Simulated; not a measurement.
# Ta4Sb: what a guessed cell relaxes into, part 2 of 3

Aim: relax a trial structure of Ta4Sb and see where it ends.

DFT PBE, scalar-relativistic, plane waves, PAW.

### Step 3. A loose first relaxation

Contents of input.yaml:

```yaml
crystal:
  lattice:
    - [-3.02017785, 3.02017785, 3.04937334]
    - [3.02017785, -3.02017785, 3.04937334]
    - [3.02017785, 3.02017785, -3.04937334]
  atoms:
    - { symbol: Ta, position: [0.17801651, 0.82198349, 0.0] }
    - { symbol: Ta, position: [0.82198349, 0.17801651, 0.0] }
    - { symbol: Ta, position: [0.82198349, 0.82198349, 0.64396698] }
    - { symbol: Ta, position: [0.17801651, 0.17801651, 0.35603302] }
    - { symbol: Sb, position: [0.5, 0.5, 0.0] }
basis:
  ecutwfc: 420
kpoints:
  mp_grid: { grid: [4, 4, 4] }
hamiltonian:
  xc: pbe
scf:
  occupations: { method: gaussian, width: 0.1 }
  lower_state_search: "off"
output:
  forces: true
  stress: true
  eigenvalues: true
relax:
  adjacent_minimum: "off"
  f_tol: 0.04
  max_steps: 70
  cell: { stress_tol: 0.4 }
```

The run is started by

```
$ dft run input.yaml --threads 1 --pin off --max-ram 2560MiB --backend cpu --events-out ev --progress --plain --runs-dir out
```

The log of the run:

```text
Warning: RAYON_NUM_THREADS=1 ignored (pool sized by the plan → 1); use --threads N
Engine: dft, x86_64-unknown-linux-gnu
[... 4 set-up lines as earlier in the session ...]
  parameter kappa = 0.804
  parameter beta = 0.06672455060314922
  exchange = pbe_x(kappa = kappa, mu = beta*pi^2/3)
  correlation = pbe_c(beta = beta)
Crystal: 5 atoms, lattice volume = 111.259 Å³
Basis set: ecut = 420 eV, 2147 PW (Γ), exchange–correlation on 72×72×72 points (8 copies of the dense FFT grid, shifted against one another)
Bands: 41, of which v1, the nominal top of the filled ones, is band 34 counted from 1 (33 counted from 0)
[... 2 set-up lines as earlier in the session ...]
k-points: 13 of 64
Non-local potential: Ta, projectors of the file, l = 0: 3, l = 1: 2, l = 2: 2, l = 3: 1
Non-local potential: Sb, projectors of the file, l = 0: 2, l = 1: 2, l = 2: 2, l = 3: 2
PAW form: soft (Blöchl's): semilocal exchange-correlation on the pseudo side does not see the compensation charge
PAW one-centre angular grid: Ta, 590 points (default); XC on 64 Gauss nodes
PAW one-centre angular grid: Sb, 590 points (default); XC on 64 Gauss nodes
Initial density: superposition of atomic densities (neutral atoms: chi_scale 0, normalization atom), corrected by the library's trained network
Initial wavefunctions: pseudopotential atomic-orbital guess
Functional: x = pbe(κ = 0.804, μ = 0.2195149727645171), c = pbe(β = 0.06672455060314922)
SCF iter   1: F=—  HF=-46197.614973 eV  |F-HF|=—  |Δ(HF+E_count)|=         —  Δρ=2.63e-2  dr2=7.61e-1  ethr=1.77e-3  ⟨swp⟩=6.1  Hψ=2075  notcnv=0
preconditioner: auto → Kerker (q_TF=auto, 2.507 Å⁻¹)  [metal: Δε(μ)=0.045 eV  Ē_g=4.671 eV  σ=0.100 eV  W_gap=0.24  n_scr=18 (ndim 8)  ℏωp=17.6 eV  f_vac=0.001  D(μ)=5.44/eV (n_scr^D=54)]
SCF iter   2: F=—  HF=-46197.451771 eV  |F-HF|=—  |Δ(HF+E_count)|=   1.63e-1  Δρ=1.37e-2  dr2=2.25e-1  ethr=1.14e-3  ⟨swp⟩=1.6  Hψ=658  notcnv=0  defer=7
SCF iter   3: F=—  HF=-46197.394207 eV  |F-HF|=—  |Δ(HF+E_count)|=   5.76e-2  Δρ=1.86e-3  dr2=5.23e-3  ethr=3.36e-4  ⟨swp⟩=2.0  Hψ=739  notcnv=0  defer=7
SCF iter   4: F=—  HF=-46197.394072 eV  |F-HF|=—  |Δ(HF+E_count)|=   1.35e-4  Δρ=5.39e-4  dr2=5.52e-4  ethr=7.80e-6  ⟨swp⟩=2.2  Hψ=699  notcnv=0  defer=7
SCF iter   5: F=—  HF=-46197.394071 eV  |F-HF|=—  |Δ(HF+E_count)|=   1.26e-6  Δρ=1.62e-4  dr2=6.06e-5  ethr=8.24e-7  ⟨swp⟩=2.0  Hψ=669  notcnv=0  defer=7
SCF iter   6: F=—  HF=-46197.394056 eV  |F-HF|=—  |Δ(HF+E_count)|=   1.45e-5  Δρ=4.08e-5  dr2=3.74e-6  ethr=9.05e-8  ⟨swp⟩=2.0  Hψ=641  notcnv=0  defer=10
SCF iter   7: F=—  HF=-46197.394056 eV  |F-HF|=—  |Δ(HF+E_count)|=   2.20e-8  Δρ=1.24e-5  dr2=1.76e-7  ethr=5.58e-9  ⟨swp⟩=2.0  Hψ=685  notcnv=0  defer=12
SCF iter   8: F=-46197.394056 eV  HF=-46197.394056 eV  |F-HF|=9.36e-9  |Δ(HF+E_count)|=   1.79e-8  Δρ=3.76e-6  dr2=1.56e-8  ethr=1.49e-10  ⟨swp⟩=10.4  Hψ=1991  notcnv=0
SCF 1 converged in 8 iterations: F = -46197.394056 eV  dr2 = 1.56e-8
relax step   1: F+E_penalty+E_count = -46197.39405631 eV  Δ(F+E_penalty+E_count) = +0.000e0 eV  max|allowed force component| = 8.193e0 eV/Å  Δτ_max = 0.0000 Å  P = +34.708 GPa  Ω = 111.259 Å³  (8 SCF iters, dr2 threshold 1.00e-7 eV, accepted)
Crystal: 5 atoms, lattice volume = 118.504 Å³
Basis set: ecut = 420 eV, 2321 PW (Γ), exchange–correlation on 72×72×72 points (8 copies of the dense FFT grid, shifted against one another)
Initial density: handed on by an earlier stage of this run
Initial wavefunctions: those handed on with the density
SCF iter   1: F=—  HF=-46205.818124 eV  |F-HF|=—  |Δ(HF+E_count)|=         —  Δρ=4.52e-2  dr2=5.49e0  ethr=3.10e-3  ⟨swp⟩=9.7  Hψ=2563  notcnv=0
preconditioner: auto → Kerker (q_TF=auto, 2.481 Å⁻¹)  [metal: Δε(μ)=0.033 eV  Ē_g=4.264 eV  σ=0.100 eV  W_gap=0.18  n_scr=34 (ndim 8)  ℏωp=17.1 eV  f_vac=0.000  D(μ)=11.80/eV (n_scr^D=158)]
SCF iter   2: F=—  HF=-46205.013080 eV  |F-HF|=—  |Δ(HF+E_count)|=   8.05e-1  Δρ=2.57e-2  dr2=1.71e0  ethr=3.10e-3  ⟨swp⟩=2.8  Hψ=814  notcnv=0  defer=18
SCF iter   3: F=—  HF=-46204.633141 eV  |F-HF|=—  |Δ(HF+E_count)|=   3.80e-1  Δρ=3.56e-3  dr2=2.25e-2  ethr=2.55e-3  ⟨swp⟩=2.8  Hψ=782  notcnv=0  defer=18
SCF iter   4: F=—  HF=-46204.630018 eV  |F-HF|=—  |Δ(HF+E_count)|=   3.12e-3  Δρ=1.09e-3  dr2=2.19e-3  ethr=3.35e-5  ⟨swp⟩=2.1  Hψ=779  notcnv=0  defer=17
SCF iter   5: F=—  HF=-46204.629927 eV  |F-HF|=—  |Δ(HF+E_count)|=   9.06e-5  Δρ=2.89e-4  dr2=2.01e-4  ethr=3.27e-6  ⟨swp⟩=2.2  Hψ=631  notcnv=0  defer=17
SCF iter   6: F=—  HF=-46204.629901 eV  |F-HF|=—  |Δ(HF+E_count)|=   2.63e-5  Δρ=1.06e-4  dr2=2.44e-5  ethr=3.01e-7  ⟨swp⟩=2.0  Hψ=698  notcnv=0  defer=17
SCF iter   7: F=—  HF=-46204.629898 eV  |F-HF|=—  |Δ(HF+E_count)|=   3.26e-6  Δρ=2.88e-5  dr2=9.19e-7  ethr=3.64e-8  ⟨swp⟩=2.0  Hψ=739  notcnv=0  defer=17
SCF iter   8: F=-46204.629898 eV  HF=-46204.629898 eV  |F-HF|=4.17e-9  |Δ(HF+E_count)|=   1.13e-7  Δρ=7.62e-6  dr2=7.36e-8  ethr=7.46e-10  ⟨swp⟩=12.1  Hψ=2202  notcnv=0
the search or the solves at the SCF's close seem to have found levels that the self-consistency loop had missed (the run counts 2). By its estimate they hold under 1e-12 electrons; where the run keeps them, the occupations were computed again with them
SCF 2 converged in 8 iterations: F = -46204.629898 eV  dr2 = 7.36e-8
relax step   2: F+E_penalty+E_count = -46204.62989759 eV  Δ(F+E_penalty+E_count) = -7.236e0 eV  max|allowed force component| = 1.354e0 eV/Å  Δτ_max = 0.1904 Å  P = +6.481 GPa  Ω = 118.504 Å³  energy of the carried Pulay correction = -2.483e-3 eV  (8 SCF iters, dr2 threshold 5.00e-7 eV, accepted)
Crystal: 5 atoms, lattice volume = 117.811 Å³
Basis set: ecut = 420 eV, 2273 PW (Γ), exchange–correlation on 72×72×72 points (8 copies of the dense FFT grid, shifted against one another)
iter 1 solved again at ethr=4.10e-4 eV; its pass at ethr=3.10e-3 eV (dr2=2.75e-1 eV) is discarded
SCF iter   1: F=—  HF=-46205.771916 eV  |F-HF|=—  |Δ(HF+E_count)|=         —  Δρ=1.26e-2  dr2=2.77e-1  ethr=4.10e-4  ⟨swp⟩=1.0  Hψ=3097  notcnv=0
preconditioner: auto → Kerker (q_TF=auto, 2.483 Å⁻¹)  [metal: Δε(μ)=0.022 eV  Ē_g=4.134 eV  σ=0.100 eV  W_gap=0.12  n_scr=34 (ndim 8)  ℏωp=17.1 eV  f_vac=0.000  D(μ)=14.06/eV (n_scr^D=184)]
SCF iter   2: F=—  HF=-46205.718574 eV  |F-HF|=—  |Δ(HF+E_count)|=   5.33e-2  Δρ=6.61e-3  dr2=7.35e-2  ethr=4.10e-4  ⟨swp⟩=1.1  Hψ=534  notcnv=0
SCF iter   3: F=—  HF=-46205.699876 eV  |F-HF|=—  |Δ(HF+E_count)|=   1.87e-2  Δρ=1.02e-3  dr2=1.10e-3  ethr=1.10e-4  ⟨swp⟩=2.0  Hψ=652  notcnv=0
SCF iter   4: F=—  HF=-46205.699745 eV  |F-HF|=—  |Δ(HF+E_count)|=   1.32e-4  Δρ=1.81e-4  dr2=3.77e-5  ethr=1.64e-6  ⟨swp⟩=2.5  Hψ=823  notcnv=0
SCF iter   5: F=—  HF=-46205.699730 eV  |F-HF|=—  |Δ(HF+E_count)|=   1.46e-5  Δρ=3.45e-5  dr2=1.26e-6  ethr=5.63e-8  ⟨swp⟩=2.2  Hψ=681  notcnv=0
SCF iter   6: F=-46205.699730 eV  HF=-46205.699730 eV  |F-HF|=1.47e-8  |Δ(HF+E_count)|=   2.21e-7  Δρ=7.12e-6  dr2=6.70e-8  ethr=7.46e-10  ⟨swp⟩=7.4  Hψ=2071  notcnv=0
SCF 3 converged in 6 iterations: F = -46205.699730 eV  dr2 = 6.70e-8
relax step   3: F+E_penalty+E_count = -46205.69973025 eV  Δ(F+E_penalty+E_count) = -1.070e0 eV  max|allowed force component| = 8.122e-1 eV/Å  Δτ_max = 0.0254 Å  P = +4.005 GPa  Ω = 117.811 Å³  energy of the carried Pulay correction = -2.253e-3 eV  (6 SCF iters, dr2 threshold 5.00e-7 eV, accepted)
Crystal: 5 atoms, lattice volume = 116.724 Å³
Basis set: ecut = 420 eV, 2233 PW (Γ), exchange–correlation on 72×72×72 points (8 copies of the dense FFT grid, shifted against one another)
iter 1 solved again at ethr=3.37e-4 eV; its pass at ethr=3.10e-3 eV (dr2=2.26e-1 eV) is discarded
SCF iter   1: F=—  HF=-46206.391739 eV  |F-HF|=—  |Δ(HF+E_count)|=         —  Δρ=1.11e-2  dr2=2.28e-1  ethr=3.37e-4  ⟨swp⟩=1.0  Hψ=3085  notcnv=0
preconditioner: auto → Kerker (q_TF=auto, 2.487 Å⁻¹)  [metal: Δε(μ)=0.017 eV  Ē_g=4.213 eV  σ=0.100 eV  W_gap=0.09  n_scr=34 (ndim 8)  ℏωp=17.2 eV  f_vac=0.000  D(μ)=7.12/eV (n_scr^D=70)]
SCF iter   2: F=—  HF=-46206.350369 eV  |F-HF|=—  |Δ(HF+E_count)|=   4.14e-2  Δρ=6.20e-3  dr2=7.36e-2  ethr=3.37e-4  ⟨swp⟩=1.2  Hψ=535  notcnv=0
SCF iter   3: F=—  HF=-46206.331557 eV  |F-HF|=—  |Δ(HF+E_count)|=   1.88e-2  Δρ=9.05e-4  dr2=1.03e-3  ethr=1.10e-4  ⟨swp⟩=2.0  Hψ=672  notcnv=0
SCF iter   4: F=—  HF=-46206.331463 eV  |F-HF|=—  |Δ(HF+E_count)|=   9.42e-5  Δρ=1.87e-4  dr2=4.66e-5  ethr=1.53e-6  ⟨swp⟩=2.1  Hψ=729  notcnv=0
SCF iter   5: F=—  HF=-46206.331469 eV  |F-HF|=—  |Δ(HF+E_count)|=   6.17e-6  Δρ=5.41e-5  dr2=4.31e-6  ethr=6.95e-8  ⟨swp⟩=2.0  Hψ=683  notcnv=0
SCF iter   6: F=—  HF=-46206.331469 eV  |F-HF|=—  |Δ(HF+E_count)|=   4.26e-7  Δρ=1.81e-5  dr2=5.24e-7  ethr=7.46e-10  ⟨swp⟩=8.4  Hψ=2375  notcnv=0
SCF iter   7: F=-46206.331469 eV  HF=-46206.331469 eV  |F-HF|=8.46e-9  |Δ(HF+E_count)|=   8.61e-8  Δρ=4.81e-6  dr2=4.30e-8  ethr=7.46e-10  ⟨swp⟩=4.1  Hψ=1649  notcnv=0
the search or the solves at the SCF's close seem to have found levels that the self-consistency loop had missed (the run counts 1). By its estimate they hold under 1e-12 electrons; where the run keeps them, the occupations were computed again with them
SCF 4 converged in 7 iterations: F = -46206.331469 eV  dr2 = 4.30e-8
relax step   4: F+E_penalty+E_count = -46206.33146945 eV  Δ(F+E_penalty+E_count) = -6.317e-1 eV  max|allowed force component| = 1.369e-1 eV/Å  Δτ_max = 0.0345 Å  P = +2.681 GPa  Ω = 116.724 Å³  energy of the carried Pulay correction = -1.888e-3 eV  (7 SCF iters, dr2 threshold 5.00e-7 eV, accepted)
Crystal: 5 atoms, lattice volume = 118.536 Å³
iter 1 solved again at ethr=5.09e-5 eV; its pass at ethr=3.10e-3 eV (dr2=3.41e-2 eV) is discarded
SCF iter   1: F=—  HF=-46206.432524 eV  |F-HF|=—  |Δ(HF+E_count)|=         —  Δρ=4.88e-3  dr2=3.62e-2  ethr=5.09e-5  ⟨swp⟩=1.5  Hψ=2958  notcnv=0
preconditioner: auto → Kerker (q_TF=auto, 2.481 Å⁻¹)  [metal: Δε(μ)=0.022 eV  Ē_g=4.203 eV  σ=0.100 eV  W_gap=0.12  n_scr=34 (ndim 8)  ℏωp=17.1 eV  f_vac=0.000  D(μ)=7.04/eV (n_scr^D=70)]
SCF iter   2: F=—  HF=-46206.426038 eV  |F-HF|=—  |Δ(HF+E_count)|=   6.49e-3  Δρ=2.67e-3  dr2=1.12e-2  ethr=5.09e-5  ⟨swp⟩=1.1  Hψ=534  notcnv=0
SCF iter   3: F=—  HF=-46206.423321 eV  |F-HF|=—  |Δ(HF+E_count)|=   2.72e-3  Δρ=3.92e-4  dr2=1.67e-4  ethr=1.68e-5  ⟨swp⟩=2.0  Hψ=643  notcnv=0
SCF iter   4: F=—  HF=-46206.423327 eV  |F-HF|=—  |Δ(HF+E_count)|=   5.95e-6  Δρ=6.81e-5  dr2=6.32e-6  ethr=2.49e-7  ⟨swp⟩=2.2  Hψ=731  notcnv=0
SCF iter   5: F=—  HF=-46206.423327 eV  |F-HF|=—  |Δ(HF+E_count)|=   6.43e-7  Δρ=2.42e-5  dr2=8.80e-7  ethr=9.43e-9  ⟨swp⟩=2.1  Hψ=749  notcnv=0
SCF iter   6: F=-46206.423328 eV  HF=-46206.423328 eV  |F-HF|=1.41e-9  |Δ(HF+E_count)|=   1.74e-7  Δρ=7.42e-6  dr2=1.00e-7  ethr=7.46e-10  ⟨swp⟩=6.5  Hψ=2024  notcnv=0
SCF 5 converged in 6 iterations: F = -46206.423328 eV  dr2 = 1.00e-7
relax step   5: F+E_penalty+E_count = -46206.42332753 eV  Δ(F+E_penalty+E_count) = -9.186e-2 eV  max|allowed force component| = 9.164e-2 eV/Å  Δτ_max = 0.0007 Å  P = +0.271 GPa  Ω = 118.536 Å³  energy of the carried Pulay correction = -2.494e-3 eV  (6 SCF iters, dr2 threshold 5.00e-7 eV, accepted)
Crystal: 5 atoms, lattice volume = 119.209 Å³
Basis set: ecut = 420 eV, 2337 PW (Γ), exchange–correlation on 72×72×72 points (8 copies of the dense FFT grid, shifted against one another)
iter 1 solved again at ethr=7.50e-6 eV; its pass at ethr=3.10e-3 eV (dr2=5.03e-3 eV) is discarded
SCF iter   1: F=—  HF=-46206.428734 eV  |F-HF|=—  |Δ(HF+E_count)|=         —  Δρ=1.65e-3  dr2=4.91e-3  ethr=7.50e-6  ⟨swp⟩=1.6  Hψ=2502  notcnv=0
preconditioner: auto → Kerker (q_TF=auto, 2.478 Å⁻¹)  [metal: Δε(μ)=0.041 eV  Ē_g=4.187 eV  σ=0.100 eV  W_gap=0.23  n_scr=34 (ndim 8)  ℏωp=17.0 eV  f_vac=0.000  D(μ)=6.01/eV (n_scr^D=54)]
SCF iter   2: F=—  HF=-46206.427791 eV  |F-HF|=—  |Δ(HF+E_count)|=   9.43e-4  Δρ=8.55e-4  dr2=1.41e-3  ethr=7.33e-6  ⟨swp⟩=1.1  Hψ=534  notcnv=0
SCF iter   3: F=—  HF=-46206.427406 eV  |F-HF|=—  |Δ(HF+E_count)|=   3.85e-4  Δρ=1.10e-4  dr2=1.89e-5  ethr=2.11e-6  ⟨swp⟩=2.0  Hψ=676  notcnv=0
SCF iter   4: F=—  HF=-46206.427408 eV  |F-HF|=—  |Δ(HF+E_count)|=   2.32e-6  Δρ=2.46e-5  dr2=7.16e-7  ethr=2.82e-8  ⟨swp⟩=2.2  Hψ=773  notcnv=0
iter 5 did not close the SCF: its close was put off for the readings that it lacked (scf_convergence_deferred on its scf_iter line)
SCF iter   5: F=-46206.427408 eV  HF=-46206.427408 eV  |F-HF|=6.11e-9  |Δ(HF+E_count)|=   1.42e-7  Δρ=8.88e-6  dr2=1.04e-7  ethr=1.07e-9  ⟨swp⟩=2.0  Hψ=727  notcnv=0
SCF iter   6: F=-46206.427408 eV  HF=-46206.427408 eV  |F-HF|=2.84e-10  |Δ(HF+E_count)|=   6.19e-9  Δρ=2.15e-6  dr2=8.94e-9  ethr=1.55e-10  ⟨swp⟩=2.9  Hψ=1793  notcnv=0
SCF 6 converged in 6 iterations: F = -46206.427408 eV  dr2 = 8.94e-9
relax step   6: F+E_penalty+E_count = -46206.42740801 eV  Δ(F+E_penalty+E_count) = -4.080e-3 eV  max|allowed force component| = 3.618e-2 eV/Å  Δτ_max = 0.0060 Å  P = -0.188 GPa  Ω = 119.209 Å³  energy of the carried Pulay correction = -2.717e-3 eV  (6 SCF iters, dr2 threshold 5.00e-7 eV, accepted)
Basis set: ecut = 420 eV, 2337 PW (Γ), exchange–correlation on 80×80×80 points (8 copies of the dense FFT grid, shifted against one another)
Initial wavefunctions: pseudopotential atomic-orbital guess (no wavefunctions were taken with the density)
iter 1 solved again at ethr=1.09e-7 eV; its pass at ethr=3.10e-3 eV (dr2=7.33e-5 eV) is discarded
SCF iter   1: F=—  HF=-46206.437735 eV  |F-HF|=—  |Δ(HF+E_count)|=         —  Δρ=6.11e-4  dr2=3.05e-5  ethr=1.09e-7  ⟨swp⟩=3.5  Hψ=3518  notcnv=0
preconditioner: auto → Kerker (q_TF=auto, 2.478 Å⁻¹)  [metal: Δε(μ)=0.053 eV  Ē_g=4.183 eV  σ=0.100 eV  W_gap=0.29  n_scr=34 (ndim 8)  ℏωp=17.0 eV  f_vac=0.000  D(μ)=6.23/eV (n_scr^D=70)]
SCF iter   2: F=—  HF=-46206.438539 eV  |F-HF|=—  |Δ(HF+E_count)|=   8.04e-4  Δρ=3.14e-4  dr2=8.28e-6  ethr=4.55e-8  ⟨swp⟩=1.0  Hψ=533  notcnv=0
SCF iter   3: F=—  HF=-46206.438813 eV  |F-HF|=—  |Δ(HF+E_count)|=   2.74e-4  Δρ=7.99e-6  dr2=3.16e-8  ethr=1.24e-8  ⟨swp⟩=2.0  Hψ=896  notcnv=0
SCF iter   4: F=—  HF=-46206.438813 eV  |F-HF|=—  |Δ(HF+E_count)|=   7.18e-7  Δρ=2.17e-6  dr2=3.93e-9  ethr=4.72e-11  ⟨swp⟩=2.2  Hψ=917  notcnv=0
iter 5 did not close the SCF: its close was put off for the readings that it lacked (scf_convergence_deferred on its scf_iter line)
SCF iter   5: F=-46206.438813 eV  HF=-46206.438813 eV  |F-HF|=8.00e-11  |Δ(HF+E_count)|=   3.49e-9  Δρ=3.13e-7  dr2=1.78e-10  ethr=5.86e-12  ⟨swp⟩=2.1  Hψ=708  notcnv=0
SCF iter   6: F=-46206.438813 eV  HF=-46206.438813 eV  |F-HF|=2.18e-11  |Δ(HF+E_count)|=  7.28e-12  Δρ=7.74e-8  dr2=5.34e-12  ethr=1.00e-12  ⟨swp⟩=3.5  Hψ=1667  notcnv=0
SCF 7 converged in 6 iterations: F = -46206.438813 eV  dr2 = 5.34e-12
relax step   7: F+E_penalty+E_count = -46206.43881257 eV  Δ(F+E_penalty+E_count) = -1.140e-2 eV  max|allowed force component| = 3.595e-2 eV/Å  Δτ_max = 0.0000 Å  P = -0.119 GPa  Ω = 119.209 Å³  stress off target by 2.64e-1 GPa  SCF on the basis re-selected at this cell (its energy is not comparable with the rows above)  (6 SCF iters)
basis re-selected at this cell: Δ(F+E_penalty+E_count) = -1.140e-2 eV, ΔP = +0.069 GPa vs the last step (what re-selecting the basis moved, of the pressure what is left beyond the Pulay correction that the steps carried, after the strain that the cell walked since its last selection, with what the two solves' SCF thresholds leave and, on support functions, any second-order correction that the steps lacked; it is no measure of the basis error at this ecutwfc). The dense FFT grid was sized anew with the basis: this SCF ran on 40×40×40 points, the steps before it on 36×36×36, so part of this shift can come from that change (see relax.cell in the input reference). This SCF's stress stands 2.64e-1 GPa from its target on what of the cell is left free (relax.cell.stress_tol is 4.00e-1 GPa) and its largest allowed force component is 3.60e-2 eV/Å (relax.f_tol is 4.00e-2 eV/Å): within both
SCF converged after 6 iterations
Free energy (F): -46206.438813 eV
Harris-Foulkes:  -46206.438813 eV  (|F-HF|=2.18e-11)
Internal energy: -46206.407669 eV  (E = F + TS)
E sigma→0 (E₀):  -46206.423241 eV
Entropy (-TS):   -0.031144 eV (-6.229 meV/atom)
Fermi energy:    13.487267 eV
--- Per-component energies (eV) ---
  E_band       = -815.102827
  E_kinetic    = 1663.918398
  E_local      = -4822.060805  (includes V_loc(G=0)·N_el)
  E_nonlocal   = 426.964266
  E_hartree    = 1884.575121
  E_xc         = -1006.144066
  E_vxc        = -904.505441  (∫ρ·V_xc dr)
  E_paw        = -38163.569329  (= ΣΔE_a)
  E_vpaw       = -948.569983  (= ΣTr[D̂ρ^β])
  E_aug_tail   = 0.000595  (compensation charges beyond the density's cutoff)
  E_ewald      = -6190.091848
  E_smearing   = -0.031144  (= −TS)
  E_closure    = 0.000000  (closes the sum)
  Σ components = -46206.438813   (vs F -46206.438813, Δ=0.00e0)
--- Forces (eV/Å), atoms counted from 1 ---
  atom   1  Ta     0.03595410    -0.03595410    -0.00000000
  atom   2  Ta    -0.03595410     0.03595410     0.00000000
  atom   3  Ta     0.03595410     0.03595410    -0.00000000
  atom   4  Ta    -0.03595410    -0.03595410     0.00000000
  atom   5  Sb    -0.00000000     0.00000000    -0.00000000
  max |Σ_I F_I| component: 1.39e-17 eV/Å
--- Stress (GPa, compression-positive) ---
       -0.046666       0.000000       0.000000
        0.000000      -0.046666       0.000000
        0.000000       0.000000      -0.263652
  P = ⅓ Tr σ = -0.1190 GPa (-1.190 kbar)
--- Band table (eV; the first three rows and the last of 13) ---
  k-point 0: bands = ["-54.1306", "-54.0647", "-54.0100", "-54.0100", "-21.1617", "-21.1617", "-20.9267", "-20.8407", "-20.8407", "-20.7050", "-20.3960", "-20.3941", "-20.3941", "-20.1764", "-20.1630", "-20.0580", "-15.7038", "-15.7035", "-15.6785", "-15.6785", "-15.6510", "2.5530", "8.7950", "9.8292", "9.8557", "9.8557", "11.0011", "11.2228", "11.7396", "12.0432", "13.0251", "13.4118", "13.4118", "14.6766", "15.0752", "15.1099", "15.1099", "15.7715", "15.7715", "16.2424", "16.2424"]
  k-point 1: bands = ["-54.1233", "-54.0778", "-54.0100", "-54.0041", "-21.1630", "-21.1618", "-20.9252", "-20.8310", "-20.8233", "-20.7274", "-20.4039", "-20.3999", "-20.3642", "-20.2019", "-20.1466", "-20.0724", "-15.7064", "-15.7027", "-15.6804", "-15.6785", "-15.6506", "2.8222", "8.5544", "9.1021", "9.8722", "10.6869", "11.2354", "11.3123", "12.1177", "12.1393", "13.1153", "13.2713", "13.5287", "13.5775", "13.6479", "14.7103", "15.0347", "15.0912", "15.3838", "15.7307", "16.6501"]
  k-point 2: bands = ["-54.1084", "-54.0974", "-54.0100", "-53.9994", "-21.1642", "-21.1619", "-20.9301", "-20.8128", "-20.7856", "-20.7698", "-20.4150", "-20.4045", "-20.3188", "-20.2432", "-20.1094", "-20.1078", "-15.7093", "-15.7018", "-15.6822", "-15.6786", "-15.6502", "3.1369", "7.8768", "9.5145", "9.8967", "10.6660", "11.6908", "11.9840", "12.3503", "12.5067", "12.6700", "12.9107", "12.9340", "12.9546", "13.0796", "13.9760", "14.5934", "14.9499", "14.9574", "15.0719", "17.0395"]
  k-point 12: bands = ["-54.0974", "-54.0974", "-54.0432", "-53.9772", "-21.2190", "-21.1042", "-20.9556", "-20.8451", "-20.7759", "-20.7759", "-20.4107", "-20.3063", "-20.3063", "-20.3022", "-20.1094", "-20.1094", "-15.7129", "-15.6982", "-15.6823", "-15.6823", "-15.6499", "3.5927", "7.8614", "7.8614", "10.5614", "10.6028", "11.6159", "11.6159", "12.0754", "12.4448", "12.4448", "12.8639", "13.6282", "13.6282", "13.7513", "14.1174", "14.4224", "14.4224", "15.2816", "15.7615", "15.9663"]
--- Relaxed structure (6 steps of the walk, 6 accepted, 1 SCFs on fresh bases) ---
  F+E_penalty+E_count = -46206.43881257 eV   max|allowed force component| = 3.595e-2 eV/Å   (the final SCF, on the basis selected at the relaxed cell)
  cell:  # Å, volume = 119.2095 Å³
    - [-3.3815986504614965, 3.3815986504614965, 2.6061938045483832]
    - [3.3815986504614965, -3.3815986504614965, 2.6061938045483832]
    - [3.3815986504614965, 3.3815986504614965, -2.6061938045483832]
  atoms:
    - { symbol: Ta, position: [0.20654419781288774, 0.7934558021871125, 0.0] }
    - { symbol: Ta, position: [0.7934558021871125, 0.20654419781288774, 0.0] }
    - { symbol: Ta, position: [0.7934558021871124, 0.7934558021871124, 0.5869116043742246] }
    - { symbol: Ta, position: [0.20654419781288766, 0.20654419781288766, 0.4130883956257753] }
    - { symbol: Sb, position: [0.5000000000000001, 0.5000000000000001, -3.374470288683088e-19] }
```

Run time: 59 s. Hardware: 1 thread of Intel Xeon at 2.50GHz (Skylake/Cascade Lake), shared host; peak memory 0.44 GiB.

Step by step:

```
step  energy from step 1 (eV/cell)  largest force component (eV/Å)  pressure (GPa)  volume (Å³)
   1                        0.0000                          8.1933           34.71       111.26
   2                       -7.2358                          1.3542            6.48       118.50
   3                       -8.3057                          0.8122            4.00       117.81
   4                       -8.9374                          0.1369            2.68       116.72
   5                       -9.0293                          0.0916            0.27       118.54
   6                       -9.0334                          0.0362           -0.19       119.21
   7                       -9.0448                          0.0360           -0.12       119.21
```

Step 1 is the start. Step 7 repeats the geometry before it on a plane-wave basis chosen anew for that cell, so its energy need not be comparable with the rows above.

Lengths and angles in the start's conventional setting:

|  | before | after | change |
| --- | --- | --- | --- |
| a (Å) | 6.040 | 6.763 | +12.0 % |
| b (Å) | 6.040 | 6.763 | +12.0 % |
| c (Å) | 6.099 | 5.212 | -14.5 % |
| volume (Å³/atom) | 22.25 | 23.84 | +7.1 % |
| shortest distance (Å) | 2.151 | 2.736 | +27.2 % |
| space group (0.01 Å) | I4/mmm | I4/mmm | same |

Forces and stress were held to the start's 16 operations: a distortion of lower symmetry was not tested.

(Part 2 of 3 ends here.)
